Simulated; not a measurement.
# InF: the cost of one run

Computed with an electronic-structure code (DFT PBEsol, scalar-relativistic, plane waves, PAW, unless a step's input says otherwise).

1 further run of the same task is left out (set aside as unsound or not needed).

## (1) The system as given

Symmetry: I4/mmm, No. 139, tetragonal system. Conventional cell: a = 3.771 Å, b = 3.771 Å, c = 6.115 Å, α = 90.00°, β = 90.00°, γ = 90.00°. Tl (site symmetry 4/mmm) is surrounded by 6 F at 2.67 to 3.06 Å. Around F (site symmetry 4/mmm) lie 6 Tl at 2.67 to 3.06 Å.

As a file:

```xyz
2
Lattice="-1.8855 1.8855 3.0575 1.8855 -1.8855 3.0575 1.8855 1.8855 -3.0575" Properties=species:S:1:pos:R:3 pbc="T T T"
Tl    0.0000    0.0000    0.0000
F     0.0000    0.0000    3.0575
```

The structure comes from the Crystallography Open Database.

## (2) One element swapped, cell strained: Tl → In, first probe

The change: In takes all sites of Tl, and lengths are scaled by 0.991 as a first guess of the size; strain xx, yy, zz, yz, xz, xy = +1.5, +1.5, +1.5, +0.0, +0.0, +0.0 %.

File input.yaml:

```yaml
crystal:
  lattice:
    - [-1.8966355576, 1.8966355576, 3.075557262]
    - [1.8966355576, -1.8966355576, 3.075557262]
    - [1.8966355576, 1.8966355576, -3.075557262]
  atoms:
    - { symbol: In, position: [0.0, 0.0, 0.0] }
    - { symbol: F, position: [0.5, 0.5, 0.0] }
basis:
  ecutwfc: 420
kpoints:
  mp_grid: { grid: [6, 6, 6] }
hamiltonian:
  xc: pbesol
scf:
  occupations: { method: gaussian, width: 0.1 }
output:
  forces: true
  stress: true
  eigenvalues: true
```

The run is started by

```bash
$ dft run input.yaml --threads 1 --pin off --max-ram 1331MiB --backend cpu --events-out ev --progress --plain --runs-dir out
```

Q: Estimate wall time and peak memory on 1 thread of an x86-64 CPU, shared host.

About 3.1 s, with a peak of 0.33 GiB.
